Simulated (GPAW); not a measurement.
Runs of GPAW 26.7.0 on CsLiCr2Te2S3. Symmetry: Cm, No. 8, monoclinic system. The conventional cell has a = 6.843 Å, b = 10.361 Å, c = 7.978 Å, α = 90.00°, β = 111.21°, γ = 90.00°. Around Cs (site symmetry m) lie 5 S at 3.58 to 3.92 Å and 1 Li at 4.01 Å. Around Li (site symmetry m) lie 3 S at 2.42 to 2.56 Å. Around Cr (site symmetry 1) lie 3 S at 2.20 to 2.25 Å and 1 Te at 2.51 Å. Te (site symmetry 1) has 1 Cr at 2.51 Å as nearest neighbours. S (site symmetry 1) is surrounded by 2 Cr at 2.24 to 2.25 Å and 1 Li at 2.56 Å. Around S (site symmetry m) lie 2 Cr at 2.20 Å and 1 Li at 2.42 Å. The cell was built by a generator and needn't be a form met in nature.

| task | level | cell | k mesh | ranks | eigensolver | band path | band points | older calculator (legacy_gpaw) | mesh quality | gap on the mesh (eV) | pressure (GPa) | moment (μB) | largest force (eV/Å) |
| --- | --- | --- | --- | --- | --- | --- | --- | --- | --- | --- | --- | --- | --- |
| band structure | TPSS | as given | 4 × 4 × 3 | 8 | davidson | GYFHZIF1,H1Y1XGN,MG | 80 | - | not flagged | - | 0.4 | (a) | 0.24 |
| band structure | SCAN | as given | 4 × 4 × 3 | 8 | - | GYFHZIF1,H1Y1XGN,MG | 80 | - | not flagged | - | 0.0 | 4.04 | (b) |
| atomic charges | PBE | as given | 4 × 4 × 3 | 8 | - | - | - | yes | not flagged | none | 0.2 | 4.02 | 0.11 |
| single point | PBE+D3 | as given | 3 × 3 × 2 | - | - | - | - | - | coarse | none | -0.6 | 4.01 | (c) |
| electrostatic potential | PBE | as given | 4 × 4 × 3 | 8 | - | - | - | - | not flagged | none | 0.2 | 4.02 | 0.11 |
| single point | PBE+D4 | as given | 3 × 3 × 2 | - | - | - | - | - | coarse | none | -1.2 | 4.01 | 0.10 |
| relaxation of cell and atoms | PBE | relaxed | 4 × 4 × 3 | 8 | - | - | - | - | not flagged | none | 0.0 | 4.02 | 0.02 |
| single point | optB88-vdW | as given | 3 × 3 × 2 | - | - | - | - | yes | coarse | none | - | 4.01 | 0.30 |

Alike in all rows: potentials or basis GPAW PAW data sets (gpaw-data 1.2.1), pw; spin collinear, ferromagnetic start; cutoff (eV) 800; smearing fermi-dirac 0.05 eV.

Question: Estimate the missing entries.

Answer: (a) 4.03; (b) 0.25; (c) 0.12.

Caveats: some runs use coarse meshes; only a ferromagnetic start was run, and an antiferromagnetic order may lie lower in energy; the PAW data sets were made with another functional, which shifts forces and pressure a little (some runs); spin-orbit coupling is left out, which moves the levels of the heavy elements (some runs); pairwise dispersion overbinds metals, which lowers pressure and volume (some runs); each step starts from the last one's moments, so a moment once lost doesn't come back (some runs); the real-space grid changes only in steps as the cell moves (some runs).

A k mesh can miss the band edges, and the runs leave out spin-orbit coupling on Cs, Te.

A gap of «none» marks a metal or a gap under the smearing width.

Cost: 8 timed runs behind this (inputs of 9 atoms) took 2.4 to 24 min of wall time each (median 4.6 min), on 1 to 8 threads or MPI ranks of various Intel Xeon processors. Among them: optB88-vdW single point, 4.1 min on one thread; PBE+D3 single point, 4.4 min on one thread; PBE+D4 single point, 4.9 min on one thread; SCAN band structure, 23 min on 8 MPI ranks; TPSS band structure, 23 min on 8 MPI ranks; PBE cell relaxation, 24 min on 8 MPI ranks. Each time covers all that its run computed. The hosts were shared with other jobs.
